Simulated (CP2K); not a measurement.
# GeCl2F2 (SMILES [F][Ge]([F])([Cl])[Cl]) at AM1

What is the energy difference between two shapes of GeCl2F2 at AM1? 

Program for the calculation: CP2K 2026.2.

4 further runs of the same task are left out: 2 that didn't finish, 2 set aside as unsound or not needed.

### Step 1. The system as given

GeCl2F2: 5 atoms, total charge 0, spin state singlet. SMILES: `[F][Ge]([F])([Cl])[Cl]`. Geometry: a GFN2-xTB relaxation, a rough one for these elements and not checked as a minimum.

Bond lengths: F1–Ge2 1.743 Å, Ge2–F3 1.745 Å, Ge2–Cl4 2.075 Å, Ge2–Cl5 2.075 Å. Angles: F1–Ge2–F3 98.7°, F1–Ge2–Cl4 109.0°, F1–Ge2–Cl5 109.0°, F3–Ge2–Cl4 109.0°, F3–Ge2–Cl5 109.0°, Cl4–Ge2–Cl5 120.1°.

### Step 2. Energy and forces at AM1

mol.inp

```
&GLOBAL
  PROJECT_NAME mol
  RUN_TYPE ENERGY_FORCE
  PRINT_LEVEL MEDIUM
&END GLOBAL

&FORCE_EVAL
  METHOD QUICKSTEP
  &DFT
    &QS
      METHOD AM1
      EPS_DEFAULT 1.0E-10
      &SE
        &COULOMB
          CUTOFF [angstrom] 50
          RC_RANGE [angstrom] 0
        &END COULOMB
        &EXCHANGE
          CUTOFF [angstrom] 50
          RC_RANGE [angstrom] 0
        &END EXCHANGE
      &END SE
    &END QS
    &POISSON
      PERIODIC NONE
      POISSON_SOLVER ANALYTIC
    &END POISSON
    &SCF
      SCF_GUESS ATOMIC
      EPS_SCF 1.0E-07
      MAX_SCF 100
      &DIAGONALIZATION
        ALGORITHM STANDARD
      &END DIAGONALIZATION
      &MIXING
        METHOD DIRECT_P_MIXING
        ALPHA 0.4
      &END MIXING
    &END SCF
    &PRINT
      &MOMENTS
        PERIODIC F
        REFERENCE COM
        MAX_MOMENT 1
      &END MOMENTS
      &MO ON
        ENERGIES T
        OCCUPATION_NUMBERS T
        NDIGITS 6
        &EACH
          QS_SCF 0
        &END EACH
        ADD_LAST NUMERIC
      &END MO
      &HIRSHFELD OFF
      &END HIRSHFELD
    &END PRINT
  &END DFT
  &SUBSYS
    &CELL
      ABC 18.4 18.9 18.9
      PERIODIC NONE
    &END CELL
    &COORD
      F      1.104950    -1.198560     0.542140
      Ge    -0.003570     0.015640    -0.036370
      F     -0.872750     0.308420     1.447740
      Cl    -1.293230    -0.847350    -1.413960
      Cl     1.064600     1.721840    -0.539550
    &END COORD
    &TOPOLOGY
      &CENTER_COORDINATES
      &END CENTER_COORDINATES
    &END TOPOLOGY
  &END SUBSYS
  &PRINT
    &FORCES ON
    &END FORCES
  &END PRINT
&END FORCE_EVAL
```

Launch:

```console
$ OMP_NUM_THREADS=1 cp2k.psmp -i mol.inp > mol.out 2>&1
```

Output:

```text
CP2K| version string:                                       CP2K version 2026.2
[...]
 GLOBAL| Method name                                                        CP2K
[...]
 GLOBAL| Run type                                                   ENERGY_FORCE
[...]
                             - Atoms:                                          5
[...]
                             - Spherical basis functions:                     20
[...]
 Number of electrons:                                                         32
[...]
     1 P_Mix/Diag. 0.40E+00    0.0     0.75513476       -63.1169201656 -6.31E+01
[...]
    19 DIIS/Diag.  0.27E-07    0.0     0.00000006       -66.3050587585 -9.95E-14
  *** SCF run converged in    19 steps ***
  Core-core repulsion energy [eV]:                           2054.41335237510930
  Core Hamiltonian energy [eV]:                             -3058.08101472066937
  Two-electron integral energy [eV]:                        -1601.16948632506455
  Electronic energy [eV]:                                   -3858.66575788320142
  Total energy [eV]:                                        -1804.25240550809235
  Atomic reference energy [eV]:                              1795.72014231488720
  Heat of formation [kcal/mol]:                              -196.75867907041558
[...]
 SE_DIPOLE| Moment [Debye]          0.11070554      -0.44595734       1.01265286
 SE_DIPOLE| Derivative [a.u.]       0.00000000       0.00000000       0.00000000
 ENERGY| Total FORCE_EVAL ( QS ) energy [hartree]            -66.305058758464284
 FORCES| Atomic forces [hartree/bohr]
 FORCES|   Atom     x               y               z               |f|
 FORCES|      1 -1.21616163E-02  1.40341635E-02 -8.44796678E-03   2.04017352E-02
 FORCES|      2  6.38539561E-03 -2.62296834E-02  5.97433960E-02   6.55594611E-02
 FORCES|      3  9.51961025E-03 -2.31850067E-03 -1.88881768E-02   2.12781965E-02
 FORCES|      4 -1.72427976E-02 -9.49646547E-03 -2.18918985E-02   2.94406547E-02
 FORCES|      5  1.34994080E-02  2.40104861E-02 -1.05153540E-02   2.94840656E-02
 FORCES| Sum     0.00000000E+00 -2.77555756E-16 -6.66133815E-16
 FORCES| Total atomic force                                       7.21644966E-16
[...]
```

Run time: 0.93 s. Hardware: 1 thread of Intel Xeon Platinum 8488C (Sapphire Rapids), shared host; peak memory 0.18 GiB.

### Step 3. The distorted shape at the same level

mol.inp

```
&GLOBAL
 PROJECT_NAME mol
 RUN_TYPE ENERGY_FORCE
 PRINT_LEVEL MEDIUM
&END GLOBAL
&FORCE_EVAL
 METHOD QS
 &DFT
  # Quickstep
  &QS
   METHOD AM1
   EPS_DEFAULT 1.0E-10
   &SE
    &COULOMB
     CUTOFF [angstrom] 50
     RC_RANGE [angstrom] 0
    &END COULOMB
    &EXCHANGE
     CUTOFF [angstrom] 50
     RC_RANGE [angstrom] 0
    &END EXCHANGE
   &END SE
  &END QS
  &POISSON
   PERIODIC NONE
   POISSON_SOLVER ANALYTIC
  &END POISSON
  # self-consistent field
  &SCF
   SCF_GUESS ATOMIC
   EPS_SCF 1.0E-07
   MAX_SCF 100
   &DIAGONALIZATION
    ALGORITHM STANDARD
   &END DIAGONALIZATION
   &MIXING
    METHOD DIRECT_P_MIXING
    ALPHA 0.4
   &END MIXING
  &END SCF
  &PRINT
   &MOMENTS
    PERIODIC F
    REFERENCE COM
    MAX_MOMENT 1
   &END MOMENTS
   &MO ON
    ENERGIES T
    OCCUPATION_NUMBERS T
    NDIGITS 6
    &EACH
     QS_SCF 0
    &END EACH
    ADD_LAST NUMERIC
   &END MO
   &HIRSHFELD OFF
   &END HIRSHFELD
  &END PRINT
 &END DFT
 &SUBSYS
  # vacuum box
  &CELL
   ABC 18.3 18.8 18.9
   PERIODIC NONE
  &END CELL
  &COORD
   F      1.098951    -1.096462     0.671678
   Ge     0.056219     0.074512    -0.064347
   F     -0.971769     0.364061     1.531694
   Cl    -1.238050    -0.870933    -1.357056
   Cl     0.994074     1.728150    -0.623517
  &END COORD
  &TOPOLOGY
   &CENTER_COORDINATES
   &END CENTER_COORDINATES
  &END TOPOLOGY
 &END SUBSYS
 # extra output
 &PRINT
  &FORCES ON
  &END FORCES
 &END PRINT
&END FORCE_EVAL
```

Launch:

```console
$ OMP_NUM_THREADS=1 cp2k.psmp -i mol.inp -o mol.out
```

Output:

```text
CP2K| version string:                                       CP2K version 2026.2
[...]
 GLOBAL| Method name                                                        CP2K
[...]
 GLOBAL| Run type                                                   ENERGY_FORCE
[...]
                             - Atoms:                                          5
[...]
                             - Spherical basis functions:                     20
[...]
 Number of electrons:                                                         32
[...]
     1 P_Mix/Diag. 0.40E+00    0.0     0.75700548       -63.1460530654 -6.31E+01
[...]
    21 DIIS/Diag.  0.65E-07    0.0     0.00000009       -66.2759663128 -1.28E-13
  *** SCF run converged in    21 steps ***
  Core-core repulsion energy [eV]:                           2042.42399375049308
  Core Hamiltonian energy [eV]:                             -3052.56915926472902
  Two-electron integral energy [eV]:                        -1586.63118857614791
  Electronic energy [eV]:                                   -3845.88475355280298
  Total energy [eV]:                                        -1803.46075980231012
  Atomic reference energy [eV]:                              1795.72014231488720
  Heat of formation [kcal/mol]:                              -178.50289395990288
[...]
 SE_DIPOLE| Moment [Debye]         -0.70738368      -0.62097692       1.71317648
 SE_DIPOLE| Derivative [a.u.]       0.00000000       0.00000000       0.00000000
 ENERGY| Total FORCE_EVAL ( QS ) energy [hartree]            -66.275966312818980
 FORCES| Atomic forces [hartree/bohr]
 FORCES|   Atom     x               y               z               |f|
 FORCES|      1 -4.80863522E-03  1.08770021E-02 -1.09697476E-02   1.61792308E-02
 FORCES|      2 -5.09667980E-02 -4.73799874E-02  1.25886531E-01   1.43839829E-01
 FORCES|      3  4.23225016E-02 -7.39398520E-03 -6.73637084E-02   7.98982751E-02
 FORCES|      4 -1.92444549E-02 -1.34570318E-02 -2.57111575E-02   3.48210334E-02
 FORCES|      5  3.26973865E-02  5.73540023E-02 -2.18419171E-02   6.95389819E-02
 FORCES| Sum    -9.43689571E-16 -4.99600361E-16  5.55111512E-16
 FORCES| Total atomic force                                       1.20345308E-15
[...]
```

Run time: 0.91 s. Hardware: 1 thread of Intel Xeon Platinum 8488C (Sapphire Rapids), shared host; peak memory 0.19 GiB.

### Step 4. What came out

Level: AM1.

| quantity | value |
| --- | --- |
| first shape: total energy | -66.30506 Eh |
| first shape: dipole moment | 1.11 D |
| first shape: HOMO energy | -13.34 eV |
| first shape: heat of formation at this unrelaxed shape | -196.8 kcal/mol |
| first shape: largest force on an atom | 3.371 eV/Å |
| distorted shape: total energy | -66.27597 Eh |
| distorted shape: dipole moment | 1.95 D |
| distorted shape: HOMO energy | -13.33 eV |
| distorted shape: heat of formation at this unrelaxed shape | -178.5 kcal/mol |
| distorted shape: largest force on an atom | 7.397 eV/Å |
| energy change with the atoms displaced | 0.792 eV |

With the atoms displaced the energy rises by 0.79 eV (76.4 kJ/mol). The first shape isn't relaxed at this level, so the change isn't measured from a minimum. The largest force (first shape) is 3.37 eV/Å: the shape isn't a stationary point for this species at this level.
